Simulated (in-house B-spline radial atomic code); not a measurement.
# Cn⁷¹⁺: excited configurations

Aim: the energies of several excited configurations of Cn⁷¹⁺ above a reference configuration, each from its own self-consistent run.

Program: in-house B-spline radial atomic code version 1. Level of theory: Dirac-Hartree-Fock, average of configuration, Fermi nucleus, basis-set limit. These are calculated values, not measurements, unless marked.

### 1 Starting point

- element: copernicium (Z = 112)
- charge: +71
- electrons: 41
- configuration: [Kr] 4d5
- Hamiltonian: Dirac-Coulomb
- nucleus: Fermi, rms radius 6.072 fm

The outer shells:

[Kr] 4d5
```
[Kr] core
4d [↑ ][↑ ][↑ ][↑ ][↑ ]
```

The boxes draw the filling by Hund's rule, which heavy ions in jj coupling don't follow; these runs average over all states of the configuration.

The configuration is taken from the isoelectronic series, and need not be the lowest at this charge.

Settings, as recorded:

```ini
Z = 112
electrons = 41.0
configuration = [Kr] 4d5
hamiltonian = dirac
method = hf
spin_polarised = False
nucleus = fermi
rms_radius = 6.071585889341805
mass_number = 285
atomic_mass = 285.177227
speed_of_light = 137.035999084
```

This reference run was done before. Its total energy is -42838.423355 hartree, and its levels are (the highest eight at most):

| orbital | occupation | energy (eV) | <r> (bohr) |
| --- | --- | --- | --- |
| 3p3/2 | 4 | -11808.4 | 0.1201 |
| 3d3/2 | 4 | -11064.6 | 0.1025 |
| 3d5/2 | 6 | -10598.8 | 0.1086 |
| 4s1/2 | 2 | -6987.76 | 0.2153 |
| 4p1/2 | 2 | -6747.77 | 0.2097 |
| 4p3/2 | 4 | -5832.49 | 0.2428 |
| 4d3/2 | 2 | -5496.87 | 0.2300 |
| 4d5/2 | 3 | -5336.60 | 0.2383 |

### 2 Configuration [Ar] 3d10 4s2 4p5 4d5 5p1

The settings differ from step 1 so:

```diff
@@ -2,3 +2,3 @@
 electrons = 41.0
-configuration = [Kr] 4d5
+configuration = [Ar] 3d10 4s2 4p5 4d5 5p1
 hamiltonian = dirac
```

Results of the run (chosen fields of its result record, rounded):

```text
status: converged
iterations: 8
energy [hartree]: {"total": -42745.6534237, "kinetic": 62700.8083608, "nuclear": -111958.594622, "coulomb": 6987.99422851, "exact_exchange": -475.861390876}
breit [hartree]: {"gaunt": 84.49102, "retardation": -8.294843, "frequency_dependence": -2.545224}
qed [hartree]: {"uehling": -30.9246, "wichmann_kroll": 1.953957}
recoil [hartree]: 0.04239283
orbitals [hartree, bohr; first row names the columns]:
  - ["name", "occ", "eps", "<r>"]
  - ["1s1/2", 2.0, -7240.4797, 0.0098226]
  - ["2s1/2", 2.0, -1613.2339, 0.040235]
  - ["2p1/2", 2.0, -1574.4085, 0.031247]
  - ["2p3/2", 4.0, -1175.169, 0.044563]
  - ["3s1/2", 2.0, -553.423, 0.10562]
  - ["3p1/2", 2.0, -535.26755, 0.097688]
  - ["3p3/2", 4.0, -435.47361, 0.12018]
  - ["3d3/2", 4.0, -408.24259, 0.10242]
  - ["3d5/2", 6.0, -391.10231, 0.10852]
  - ["4s1/2", 2.0, -257.62914, 0.21491]
  - ["4p1/2", 1.6667, -249.08068, 0.2092]
  - ["4p3/2", 3.3333, -215.32281, 0.24209]
  - ["4d3/2", 2.0, -202.92615, 0.22943]
  - ["4d5/2", 3.0, -197.00457, 0.23767]
  - ["5p1/2", 0.33333, -142.51649, 0.36737]
  - ["5p3/2", 0.66667, -127.8502, 0.41134]
sum_r [bohr^k]: {"-1": 1000.519, "1": 5.442978, "2": 1.166203}
energy_minus_base [hartree]: 92.7699314
```

Wall time 0.65 s (1 thread, shared host).

energy_minus_base is the energy less that of the reference run.

### 3 [Ar] 3d10 4s2 4p5 4d5 7f1

The settings differ from step 2 so:

```diff
@@ -2,3 +2,3 @@
 electrons = 41.0
-configuration = [Ar] 3d10 4s2 4p5 4d5 5p1
+configuration = [Ar] 3d10 4s2 4p5 4d5 7f1
 hamiltonian = dirac
```

Results of the run:

```text
status: converged
iterations: 8
energy [hartree]: {"total": -42668.9168309, "kinetic": 62599.7026044, "nuclear": -111722.017043, "coulomb": 6928.33125108, "exact_exchange": -474.933643591}
breit [hartree]: {"gaunt": 84.29511, "retardation": -8.265762, "frequency_dependence": -2.535249}
qed [hartree]: {"uehling": -30.91758, "wichmann_kroll": 1.953367}
recoil [hartree]: 0.0423902
orbitals [hartree, bohr; first row names the columns]:
  - ["name", "occ", "eps", "<r>"]
  - ["1s1/2", 2.0, -7242.4804, 0.0098224]
  - ["2s1/2", 2.0, -1614.9562, 0.040232]
  - ["2p1/2", 2.0, -1576.1802, 0.031245]
  - ["2p3/2", 4.0, -1176.8537, 0.044559]
  - ["3s1/2", 2.0, -554.8918, 0.10561]
  - ["3p1/2", 2.0, -536.74963, 0.09767]
  - ["3p3/2", 4.0, -436.90508, 0.12015]
  - ["3d3/2", 4.0, -409.726, 0.10239]
  - ["3d5/2", 6.0, -392.57006, 0.10848]
  - ["4s1/2", 2.0, -258.86989, 0.2148]
  - ["4p1/2", 1.6667, -250.32238, 0.2091]
  - ["4p3/2", 3.3333, -216.51111, 0.24188]
  - ["4d3/2", 2.0, -204.16054, 0.22916]
  - ["4d5/2", 3.0, -198.22606, 0.2374]
  - ["7f5/2", 0.42857, -56.176462, 0.87704]
  - ["7f7/2", 0.57143, -55.861376, 0.88271]
sum_r [bohr^k]: {"-1": 998.4068, "1": 5.923596, "2": 1.863727}
energy_minus_base [hartree]: 169.506524
```

Wall time 0.82 s (1 thread, shared host).

### 4 [Kr] 4d4 4f1

The settings differ from step 3 so:

```diff
@@ -2,3 +2,3 @@
 electrons = 41.0
-configuration = [Ar] 3d10 4s2 4p5 4d5 7f1
+configuration = [Kr] 4d4 4f1
 hamiltonian = dirac
```

Results of the run:

```text
status: converged
iterations: 8
energy [hartree]: {"total": -42821.1443673, "kinetic": 62797.0110196, "nuclear": -112195.399733, "coulomb": 7057.8243013, "exact_exchange": -480.579955317}
breit [hartree]: {"gaunt": 84.60997, "retardation": -8.311272, "frequency_dependence": -2.55475}
qed [hartree]: {"uehling": -30.93306, "wichmann_kroll": 1.954679}
recoil [hartree]: 0.04230485
orbitals [hartree, bohr; first row names the columns]:
  - ["name", "occ", "eps", "<r>"]
  - ["1s1/2", 2.0, -7238.5002, 0.0098228]
  - ["2s1/2", 2.0, -1611.4258, 0.040234]
  - ["2p1/2", 2.0, -1572.6018, 0.031245]
  - ["2p3/2", 4.0, -1173.3617, 0.044558]
  - ["3s1/2", 2.0, -551.57176, 0.10564]
  - ["3p1/2", 2.0, -533.43701, 0.09764]
  - ["3p3/2", 4.0, -433.69312, 0.12012]
  - ["3d3/2", 4.0, -406.39959, 0.10248]
  - ["3d5/2", 6.0, -389.26283, 0.10859]
  - ["4s1/2", 2.0, -256.53145, 0.21539]
  - ["4p1/2", 2.0, -247.67765, 0.20978]
  - ["4p3/2", 4.0, -214.09026, 0.24292]
  - ["4d3/2", 1.6, -201.88982, 0.23009]
  - ["4d5/2", 2.4, -196.0112, 0.23843]
  - ["4f5/2", 0.42857, -182.28184, 0.21188]
  - ["4f7/2", 0.57143, -180.39355, 0.21559]
sum_r [bohr^k]: {"-1": 1002.634, "1": 5.265721, "2": 1.042581}
energy_minus_base [hartree]: 17.2789878
```

Wall time 0.72 s (1 thread, shared host).

### 5 [Kr] 4d4 6g1

The settings differ from step 4 so:

```diff
@@ -2,3 +2,3 @@
 electrons = 41.0
-configuration = [Kr] 4d4 4f1
+configuration = [Kr] 4d4 6g1
 hamiltonian = dirac
```

Results of the run:

```text
status: converged
iterations: 8
energy [hartree]: {"total": -42713.9302435, "kinetic": 62693.4624086, "nuclear": -111884.900724, "coulomb": 6955.57420906, "exact_exchange": -478.066137495}
breit [hartree]: {"gaunt": 84.52342, "retardation": -8.290446, "frequency_dependence": -2.556659}
qed [hartree]: {"uehling": -30.93727, "wichmann_kroll": 1.954945}
recoil [hartree]: 0.04240964
orbitals [hartree, bohr; first row names the columns]:
  - ["name", "occ", "eps", "<r>"]
  - ["1s1/2", 2.0, -7241.3134, 0.0098228]
  - ["2s1/2", 2.0, -1614.3082, 0.040235]
  - ["2p1/2", 2.0, -1575.4676, 0.031246]
  - ["2p3/2", 4.0, -1176.2498, 0.044558]
  - ["3s1/2", 2.0, -554.33727, 0.1056]
  - ["3p1/2", 2.0, -536.22318, 0.097593]
  - ["3p3/2", 4.0, -436.35651, 0.12001]
  - ["3d3/2", 4.0, -409.13824, 0.10238]
  - ["3d5/2", 6.0, -391.97659, 0.10847]
  - ["4s1/2", 2.0, -258.4998, 0.21485]
  - ["4p1/2", 2.0, -249.67267, 0.20921]
  - ["4p3/2", 4.0, -215.84742, 0.24211]
  - ["4d3/2", 1.6, -203.7141, 0.22919]
  - ["4d5/2", 2.4, -197.78128, 0.23746]
  - ["6g7/2", 0.44444, -74.054756, 0.58648]
  - ["6g9/2", 0.55556, -73.835431, 0.58905]
sum_r [bohr^k]: {"-1": 999.8615, "1": 5.628716, "2": 1.376345}
energy_minus_base [hartree]: 124.493112
```

It took 0.77 s on 1 thread, shared host.

### 6 Run with [Kr] 4d4 8g1

The settings differ from step 5 so:

```diff
@@ -2,3 +2,3 @@
 electrons = 41.0
-configuration = [Kr] 4d4 6g1
+configuration = [Kr] 4d4 8g1
 hamiltonian = dirac
```

Results of the run:

```text
status: converged
iterations: 8
energy [hartree]: {"total": -42681.4052126, "kinetic": 62661.094578, "nuclear": -111784.377753, "coulomb": 6919.78557739, "exact_exchange": -477.907614978}
breit [hartree]: {"gaunt": 84.52318, "retardation": -8.290101, "frequency_dependence": -2.556894}
qed [hartree]: {"uehling": -30.93758, "wichmann_kroll": 1.954964}
recoil [hartree]: 0.04234327
orbitals [hartree, bohr; first row names the columns]:
  - ["name", "occ", "eps", "<r>"]
  - ["1s1/2", 2.0, -7242.2139, 0.0098228]
  - ["2s1/2", 2.0, -1615.2143, 0.040235]
  - ["2p1/2", 2.0, -1576.3723, 0.031246]
  - ["2p3/2", 4.0, -1177.1567, 0.044558]
  - ["3s1/2", 2.0, -555.24861, 0.10559]
  - ["3p1/2", 2.0, -537.1342, 0.097592]
  - ["3p3/2", 4.0, -437.26566, 0.12001]
  - ["3d3/2", 4.0, -410.04824, 0.10238]
  - ["3d5/2", 6.0, -392.88634, 0.10847]
  - ["4s1/2", 2.0, -259.36413, 0.2148]
  - ["4p1/2", 2.0, -250.53931, 0.20915]
  - ["4p3/2", 4.0, -216.68763, 0.24201]
  - ["4d3/2", 1.6, -204.56239, 0.22909]
  - ["4d5/2", 2.4, -198.62329, 0.23735]
  - ["8g7/2", 0.44444, -41.459913, 1.1607]
  - ["8g9/2", 0.55556, -41.364484, 1.1639]
sum_r [bohr^k]: {"-1": 998.964, "1": 6.202239, "2": 2.51476}
energy_minus_base [hartree]: 157.018143
```

It took 0.81 s on 1 thread, shared host.

### 7 All configurations in order

| net move | configuration | energy above the reference (eV) | largest <r> (bohr) |
| --- | --- | --- | --- |
| 4d → 4f | [Kr] 4d4 4f1 | 470.19 | 0.243 |
| 4p → 5p | [Ar] 3d10 4s2 4p5 4d5 5p1 | 2524.40 | 0.411 |
| 4d → 6g | [Kr] 4d4 6g1 | 3387.63 | 0.589 |
| 4d → 8g | [Kr] 4d4 8g1 | 4272.68 | 1.16 |
| 4p → 7f | [Ar] 3d10 4s2 4p5 4d5 7f1 | 4612.51 | 0.883 |

Quantum defects of the promoted electron, δ = n − ζ/√(−2ε) with ζ = 72 and ε its orbital energy in hartree:

| promotion | δ |
| --- | --- |
| 4p → 5p | 0.581 |
| 4d → 6g | 0.079 |
| 4d → 8g | 0.088 |
| 4p → 7f | 0.196 |

The lowest of them is 4d → 4f at 470.19 eV and the highest 4p → 7f at 4612.51 eV. Two partly filled shells share a symmetry and can mix in the average, which may lower the energy, for: 4p → 5p. These are averages over configurations, without correlation, not spectroscopic levels.
